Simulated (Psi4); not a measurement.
# SF6 (SMILES FS(F)(F)(F)(F)F) at OMP2/6-31G(d) (density fitting for correlation, spherical functions)

Aim: the vertical ionisation energy of SF6 at OMP2/6-31G* (density fitting for correlation, spherical functions), from 2 runs. 

The calculation is run with Psi4 1.11.

1 further run of the same task is left out (set aside as unsound or not needed).

### 1 The system as given

SF6 has 7 atoms, charge 0, and is taken as a singlet. As SMILES, `FS(F)(F)(F)(F)F`. The shape is that of a PBE0-D4/def2-TZVP optimisation.

Bond lengths: F1–S2 1.565 Å, S2–F3 1.565 Å, S2–F4 1.565 Å, S2–F5 1.565 Å, S2–F6 1.565 Å, S2–F7 1.565 Å. Some angles: F1–S2–F3 90.0°, F1–S2–F4 90.0°, F1–S2–F5 180.0°, F1–S2–F6 90.0°, F1–S2–F7 90.0°, F3–S2–F4 180.0°, F3–S2–F5 90.0°, F3–S2–F6 90.0°, F3–S2–F7 90.0°, F4–S2–F5 90.0°.

### 2 The energy at OMP2/6-31G(d) (density fitting for correlation, spherical functions)

f6s.xyz reads:

```xyz
7
F6S
F     -0.566040    -1.308390     0.646140
S      0.000000     0.000000     0.000000
F      1.164640     0.012530     1.045590
F     -1.164600    -0.012550    -1.045640
F      0.565990     1.308430    -0.646120
F     -0.879260     0.858880     0.969040
F      0.879260    -0.858900    -0.969010
```

run.py reads:

```python
import psi4

psi4.set_memory('2200 MB')
psi4.set_num_threads(1)
psi4.set_output_file('psi4.out', False)

with open('f6s.xyz') as f:
    atoms = ''.join(f.readlines()[2:])
molecule = psi4.geometry('0 1\n' + atoms + 'symmetry c1\nno_reorient\nno_com')

psi4.set_options({
    'basis': '6-31G*',
    'puream': True,
    'e_convergence': 1e-09,
    'd_convergence': 1e-08,
    'scf_type': 'pk',
    'num_frozen_docc': 11,
})

E = psi4.energy("omp2", molecule=molecule)
print('E =', round(E, 9))
```

Run with:

```bash
$ python run.py
```

psi4.out:

```text
[...]
  Running in c1 symmetry.
[...]
  Nuclear repulsion =  565.564093798421709
[...]
  Multiplicity = 1
[...]
  Nalpha       = 35
  Nbeta        = 35
[...]
    Number of basis functions: 102
[...]
   @RHF iter   1:  -993.70318798267499    4.73056e-01   8.21284e-03 DIIS/ADIIS
[...]
   @RHF iter   9:  -993.98071217870211   -4.88853e-12   2.64001e-09 DIIS
[...]
    Orbital Energies [Eh]
    ---------------------
    Doubly Occupied:
       1A    -92.482152     2A    -26.382955     3A    -26.382954
       4A    -26.382953     5A    -26.382952     6A    -26.382951
       7A    -26.382921     8A     -9.414454     9A     -7.104066
      10A     -7.104066    11A     -7.104066    12A     -1.837019
      13A     -1.705402    14A     -1.705400    15A     -1.705399
      16A     -1.651322    17A     -1.651321    18A     -1.096575
      19A     -0.918070    20A     -0.918070    21A     -0.918069
      22A     -0.823866    23A     -0.823865    24A     -0.823864
      25A     -0.727344    26A     -0.727342    27A     -0.720983
      28A     -0.720982    29A     -0.720982    30A     -0.706416
      31A     -0.706415    32A     -0.706415    33A     -0.673293
      34A     -0.673292    35A     -0.673292
[...]
  @RHF Final Energy:  -993.98071217870211
   => Energetics <=
    Nuclear Repulsion Energy =            565.5640937984217089
    One-Electron Energy =               -2507.4066452470742661
    Two-Electron Energy =                 947.8618392699504511
    Total Energy =                       -993.9807121787021060
[...]
 Multipole Moments:
 ------------------------------------------------------------------------------------
     Multipole            Electronic (a.u.)      Nuclear  (a.u.)        Total (a.u.)
 ------------------------------------------------------------------------------------
 L = 1.  Multiply by 2.5417464519 to convert [e a0] to [Debye]
 Dipole X            :          0.0001822           -0.0001701            0.0000121
 Dipole Y            :         -0.0000086            0.0000000           -0.0000086
 Dipole Z            :          0.0000007            0.0000000            0.0000007
 Magnitude           :                                                    0.0000149
[...]
	Warning: cc_lambda option is changed to TRUE
	For this residual convergence, default PCG convergence is:     1.00e-07
[...]
	DF-MP2 Total Energy (a.u.)         :  -995.17631798342484
[...]
	DF-MP2 Total Energy (a.u.)         :  -995.19168003689515
[...]
	DF-OMP2 Total Energy (a.u.)        :  -995.19168003707068
[...]
```

The script printed:

```text
E = -995.191680037
```

Wall time 35 s (1 thread of Intel Xeon Platinum 8488C (Sapphire Rapids), shared host); peak memory 0.39 GiB.

### 3 The doublet cation

job.inp reads:

```
memory 2200 MB

molecule system {
  1 2
  F     -1.06966058    -2.47249876     1.22102764
  S      0.00000000     0.00000000     0.00000000
  F      2.20085063     0.02367827     1.97587874
  F     -2.20077504    -0.02371606    -1.97597322
  F      1.06956609     2.47257435    -1.22098984
  F     -1.66156059     1.62304797     1.83122020
  F      1.66156059    -1.62308577    -1.83116351
  units bohr
  symmetry c1
  no_reorient
  no_com
}

set {
  basis 6-31G*
  reference uhf
  puream true
  e_convergence 1e-09
  d_convergence 1e-08
  scf_type pk
  num_frozen_docc 11
  maxiter 100
}

e, wfn = energy('omp2', return_wfn=True)
```

Run with:

```bash
$ psi4 job.inp job.out -n 1
```

job.out:

```text
[...]
  Running in c1 symmetry.
[...]
  Nuclear repulsion =  565.564094729426415
[...]
  Multiplicity = 2
[...]
  Nalpha       = 35
  Nbeta        = 34
[...]
    Number of basis functions: 102
[...]
   @UHF iter   1:  -993.03601186877347    1.14023e+00   8.48353e-03 ADIIS/DIIS
[...]
   @UHF iter  35:  -993.35406119932247   -1.65983e-11   3.97994e-09 DIIS
[...]
   @S^2 Observed:                7.774804704E-01
[...]
    Orbital Energies [Eh]
    ---------------------
    Alpha Occupied:
       1A    -92.766983     2A    -26.734335     3A    -26.734328
       4A    -26.734322     5A    -26.734308     6A    -26.642042
       7A    -26.642029     8A     -9.700127     9A     -7.390092
      10A     -7.390092    11A     -7.388293    12A     -2.144868
      13A     -2.038986    14A     -2.038984    15A     -1.988920
      16A     -1.957546    17A     -1.925097    18A     -1.388027
      19A     -1.229203    20A     -1.229202    21A     -1.185900
      22A     -1.170031    23A     -1.114295    24A     -1.114293
      25A     -1.065344    26A     -1.065341    27A     -1.051293
      28A     -1.043928    29A     -1.036260    30A     -1.000666
      31A     -0.991274    32A     -0.969073    33A     -0.969073
      34A     -0.952246    35A     -0.952245
[...]
  @UHF Final Energy:  -993.35406119932247
   => Energetics <=
    Nuclear Repulsion Energy =            565.5640947294264151
    One-Electron Energy =               -2486.9457199499702256
    Two-Electron Energy =                 928.0275640212213375
    Total Energy =                       -993.3540611993224729
  UHF NO Occupations:
  HONO-2 :   33  A 1.9956859
  HONO-1 :   34  A 1.9956856
  HONO-0 :   35  A 1.0000000
  LUNO+0 :   36  A 0.0043144
  LUNO+1 :   37  A 0.0043141
[...]
 Multipole Moments:
 ------------------------------------------------------------------------------------
     Multipole            Electronic (a.u.)      Nuclear  (a.u.)        Total (a.u.)
 ------------------------------------------------------------------------------------
 L = 1.  Multiply by 2.5417464519 to convert [e a0] to [Debye]
 Dipole X            :          0.0002061           -0.0001701            0.0000360
 Dipole Y            :         -0.0000171           -0.0000000           -0.0000171
 Dipole Z            :         -0.0000304            0.0000001           -0.0000303
 Magnitude           :                                                    0.0000501
[...]
	Warning: cc_lambda option is changed to TRUE
	For this residual convergence, default PCG convergence is:     1.00e-07
[...]
	DF-SCS-MP2 Total Energy (a.u.)     :  -994.54630987677558
	DF-SOS-MP2 Total Energy (a.u.)     :  -994.50875920549061
[...]
	DF-SCS-OMP2 Total Energy (a.u.)    :  -994.56698283514572
	DF-SOS-OMP2 Total Energy (a.u.)    :  -994.43388717058383
	DF-SCS(N)-OMP2 Total Energy (a.u.) :  -994.02389515280049
[...]
	DF-OMP2 Total Energy (a.u.)        :  -994.64771797641311
[...]
```

Run time: 1.9 min. Hardware: 1 thread of Intel Xeon Platinum 8488C (Sapphire Rapids), shared host; peak memory 0.49 GiB.

### 4 Summary of results

At OMP2/6-31G* (density fitting for correlation, spherical functions), 11 core orbitals frozen:

| quantity | value |
| --- | --- |
| singlet SF6: total energy | -995.19168 Eh |
| singlet SF6: HOMO energy (Hartree–Fock orbitals) | -18.32 eV |
| singlet SF6: LUMO energy (Hartree–Fock orbitals) | 4.24 eV |
| singlet SF6: HOMO–LUMO gap (Hartree–Fock orbitals) | 22.56 eV |
| singlet SF6: correlation energy (11 core orbitals frozen) | -1211.0 mEh |
| doublet cation: total energy | -994.64772 Eh |
| doublet cation: HOMO energy (Hartree–Fock orbitals) (highest over α and β) | -23.18 eV |
| doublet cation: LUMO energy (Hartree–Fock orbitals) (lowest over α and β) | -15.79 eV |
| doublet cation: correlation energy (11 core orbitals frozen) | -1293.7 mEh |
| doublet cation: ⟨S²⟩ of the reference determinant | 0.777 |
| vertical ionisation energy (to the doublet cation) | 14.802 eV |

In words: Removing an electron at fixed nuclei costs 14.80 eV (341 kcal/mol).
